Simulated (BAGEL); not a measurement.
**UHF/6-31G(d) (density fitting with qzvpp-jkfit, spherical functions) run of C2BCl2 (SMILES [C]#CB(Cl)Cl)**

Aim: the vertical doublet–quartet gap of C2BCl2 at UHF/6-31G* (density fitting with qzvpp-jkfit, spherical functions), from 2 runs. 

The calculation is run with BAGEL 1.2.2.

4 further runs of the same task are left out: 3 that didn't finish, 1 set aside as unsound or not needed.

**1. The structure to begin with**

C2BCl2: 5 atoms, total charge 0, spin state doublet. SMILES: `[C]#CB(Cl)Cl`. The coordinates come from a GFN2-xTB relaxation.

Bond lengths: C1–C2 1.204 Å, C2–B3 1.518 Å, B3–Cl4 1.710 Å, B3–Cl5 1.709 Å. Angles: C1–C2–B3 178.9°, C2–B3–Cl4 118.8°, C2–B3–Cl5 118.9°, Cl4–B3–Cl5 122.3°.

**2. A single-point energy at UHF/6-31G(d) (density fitting with qzvpp-jkfit, spherical functions)**

The input, input.json:

```json
{ "bagel": [

{
  "title": "molecule",
  "basis": "6-31gs.json",
  "df_basis": "qzvpp-jkfit",
  "angstrom": true,
  "geometry": [
    { "atom": "C", "xyz": [    1.022170,   -1.430340,    1.328810 ] },
    { "atom": "C", "xyz": [    0.457370,   -0.658170,    0.598230 ] },
    { "atom": "B", "xyz": [   -0.240250,    0.336430,   -0.311510 ] },
    { "atom": "Cl", "xyz": [   -1.635060,   -0.164590,   -1.164990 ] },
    { "atom": "Cl", "xyz": [    0.395780,    1.916670,   -0.450540 ] }
  ]
},
{ "title": "uhf", "nopen": 1 },
{ "title": "print", "file": "orbitals.molden", "orbitals": true }

]}
```

The basis set 6-31G* is read from a file made from the Basis Set Exchange's data (not shown).

Started as:

```
$ BAGEL_NUM_THREADS=1 BAGEL input.json > input.out
```

Output:

```text
* using 1 threads per process

  ===============================================================
  ===============================================================

  *** Geometry ***

  { "atom" : "C", "xyz" : [      1.931621,     -2.702951,      2.511087 ] },
  { "atom" : "C", "xyz" : [      0.864304,     -1.243761,      1.130491 ] },
  { "atom" : "B", "xyz" : [     -0.454007,      0.635761,     -0.588669 ] },
  { "atom" : "Cl", "xyz" : [     -3.089816,     -0.311030,     -2.201512 ] },
  { "atom" : "Cl", "xyz" : [      0.747916,      3.621981,     -0.851397 ] },

  Number of auxiliary basis functions:      481

  Since a DF basis is specified, we compute 2- and 3-index integrals:
    o Being stored without compression. Storage requirement is 0.023 GB

  Number of basis functions:       78
  Number of electrons      :       51

    * METHOD: MOLECULE                             0.20

  *** Open-shell HF ***

  === Nuclear Repulsion ===
   202.6734815190

      * DIIS with orbital gradients will be used.

  === UHF iteration (6-31gs.json) ===
      0      -1019.19583906          0.01997835           0.11
      1      -1019.28521700          0.00917555           0.11
      2      -1019.30538207          0.00446302           0.11
      3      -1019.31093422          0.00222351           0.11
      4      -1019.31537854          0.00082962           0.11
      5      -1019.31734409          0.00057971           0.12
      6      -1019.31941016          0.00032299           0.11
      7      -1019.32130409          0.00023889           0.11
      8      -1019.32262174          0.00020820           0.11
      9      -1019.32441344          0.00017170           0.12
     10      -1019.32501067          0.00009274           0.12
     11      -1019.32500820          0.00008345           0.11
     12      -1019.32503620          0.00003105           0.11
     13      -1019.32502977          0.00002040           0.11
     14      -1019.32503683          0.00000377           0.11
     15      -1019.32503684          0.00000151           0.11
     16      -1019.32503688          0.00000084           0.11
     17      -1019.32503689          0.00000049           0.11
     18      -1019.32503689          0.00000029           0.11
     19      -1019.32503689          0.00000011           0.11
     20      -1019.32503689          0.00000005           0.11
     21      -1019.32503689          0.00000002           0.11
     22      -1019.32503689          0.00000001           0.11
     23      -1019.32503689          0.00000001           0.12
    * SCF iteration converged.

    * S^2 (UHF) is 1.1730

    * Permanent dipole moment:
           (   -0.183293,     0.249659,    -0.237277) a.u.

    * METHOD: UHF                                  2.89

    * METHOD: PRINT                                0.01

  ===============================================================
```

Wall time 3.6 s (1 thread of Arm Neoverse V2, shared host); peak memory 0.11 GiB.

**3. The quartet**

The input, job.json:

```json
{ "bagel" : [

{
  "title" : "molecule",
  "basis" : "6-31gs.json",
  "df_basis" : "qzvpp-jkfit",
  "angstrom" : "true",
  "geometry" : [
    { "atom" : "C", "xyz" : [    1.022170,   -1.430340,    1.328810 ] },
    { "atom" : "C", "xyz" : [    0.457370,   -0.658170,    0.598230 ] },
    { "atom" : "B", "xyz" : [   -0.240250,    0.336430,   -0.311510 ] },
    { "atom" : "Cl", "xyz" : [   -1.635060,   -0.164590,   -1.164990 ] },
    { "atom" : "Cl", "xyz" : [    0.395780,    1.916670,   -0.450540 ] }
  ]
},
{
  "title" : "uhf",
  "charge" : 0,
  "nopen" : 3
},
{
  "title" : "print",
  "file" : "orbitals.molden",
  "orbitals" : "true"
}

]}
```

The basis set 6-31G* is read from a file made from the Basis Set Exchange's data (not shown).

Started as:

```
$ BAGEL_NUM_THREADS=1 BAGEL job.json > job.out
```

Output:

```text
* using 1 threads per process

  ===============================================================
  ===============================================================

  *** Geometry ***

  { "atom" : "C", "xyz" : [      1.931621,     -2.702951,      2.511087 ] },
  { "atom" : "C", "xyz" : [      0.864304,     -1.243761,      1.130491 ] },
  { "atom" : "B", "xyz" : [     -0.454007,      0.635761,     -0.588669 ] },
  { "atom" : "Cl", "xyz" : [     -3.089816,     -0.311030,     -2.201512 ] },
  { "atom" : "Cl", "xyz" : [      0.747916,      3.621981,     -0.851397 ] },

  Number of auxiliary basis functions:      481

  Since a DF basis is specified, we compute 2- and 3-index integrals:
    o Being stored without compression. Storage requirement is 0.023 GB

  Number of basis functions:       78
  Number of electrons      :       51

    * METHOD: MOLECULE                             0.20

  *** Open-shell HF ***

  === Nuclear Repulsion ===
   202.6734815190

      * DIIS with orbital gradients will be used.

  === UHF iteration (6-31gs.json) ===
      0      -1019.05951886          0.01531743           0.11
      1      -1019.14573820          0.00693405           0.10
      2      -1019.17085357          0.00407566           0.10
      3      -1019.18165691          0.00271483           0.10
      4      -1019.18658619          0.00135127           0.10
      5      -1019.18790172          0.00079147           0.11
      6      -1019.18859574          0.00039074           0.11
      7      -1019.18882904          0.00019831           0.10
      8      -1019.18888384          0.00008476           0.10
      9      -1019.18888989          0.00002550           0.10
     10      -1019.18889103          0.00001924           0.10
     11      -1019.18889144          0.00001314           0.10
     12      -1019.18889196          0.00000627           0.10
     13      -1019.18889203          0.00000336           0.11
     14      -1019.18889205          0.00000211           0.10
     15      -1019.18889205          0.00000111           0.11
     16      -1019.18889206          0.00000068           0.11
     17      -1019.18889206          0.00000061           0.10
     18      -1019.18889206          0.00000062           0.11
     19      -1019.18889206          0.00000048           0.11
     20      -1019.18889205          0.00000021           0.11
     21      -1019.18889205          0.00000006           0.10
     22      -1019.18889205          0.00000003           0.10
     23      -1019.18889205          0.00000001           0.10
     24      -1019.18889205          0.00000001           0.11
    * SCF iteration converged.

    * S^2 (UHF) is 3.8039

    * Permanent dipole moment:
           (   -0.727405,     1.021202,    -0.947118) a.u.

    * METHOD: UHF                                  2.75

    * METHOD: PRINT                                0.01

  ===============================================================
```

Run time: 3.3 s. Hardware: 1 thread of Arm Neoverse V2, shared host; peak memory 0.11 GiB.

**4. Results**

Level: UHF/6-31G* (density fitting with qzvpp-jkfit, spherical functions).

| quantity | value |
| --- | --- |
| doublet: total energy | -1019.32504 Eh |
| doublet: dipole moment | 0.99 D |
| doublet: ⟨S²⟩ | 1.173 |
| quartet: total energy | -1019.18889 Eh |
| quartet: dipole moment | 3.99 D |
| quartet: ⟨S²⟩ | 3.804 |
| vertical energy of the quartet above the doublet | 3.705 eV |

In words: At this shape the quartet lies 3.70 eV (357 kJ/mol) above the doublet. ⟨S²⟩ (doublet) is 1.17 where a pure doublet has 0.75: the reference is spin-contaminated.
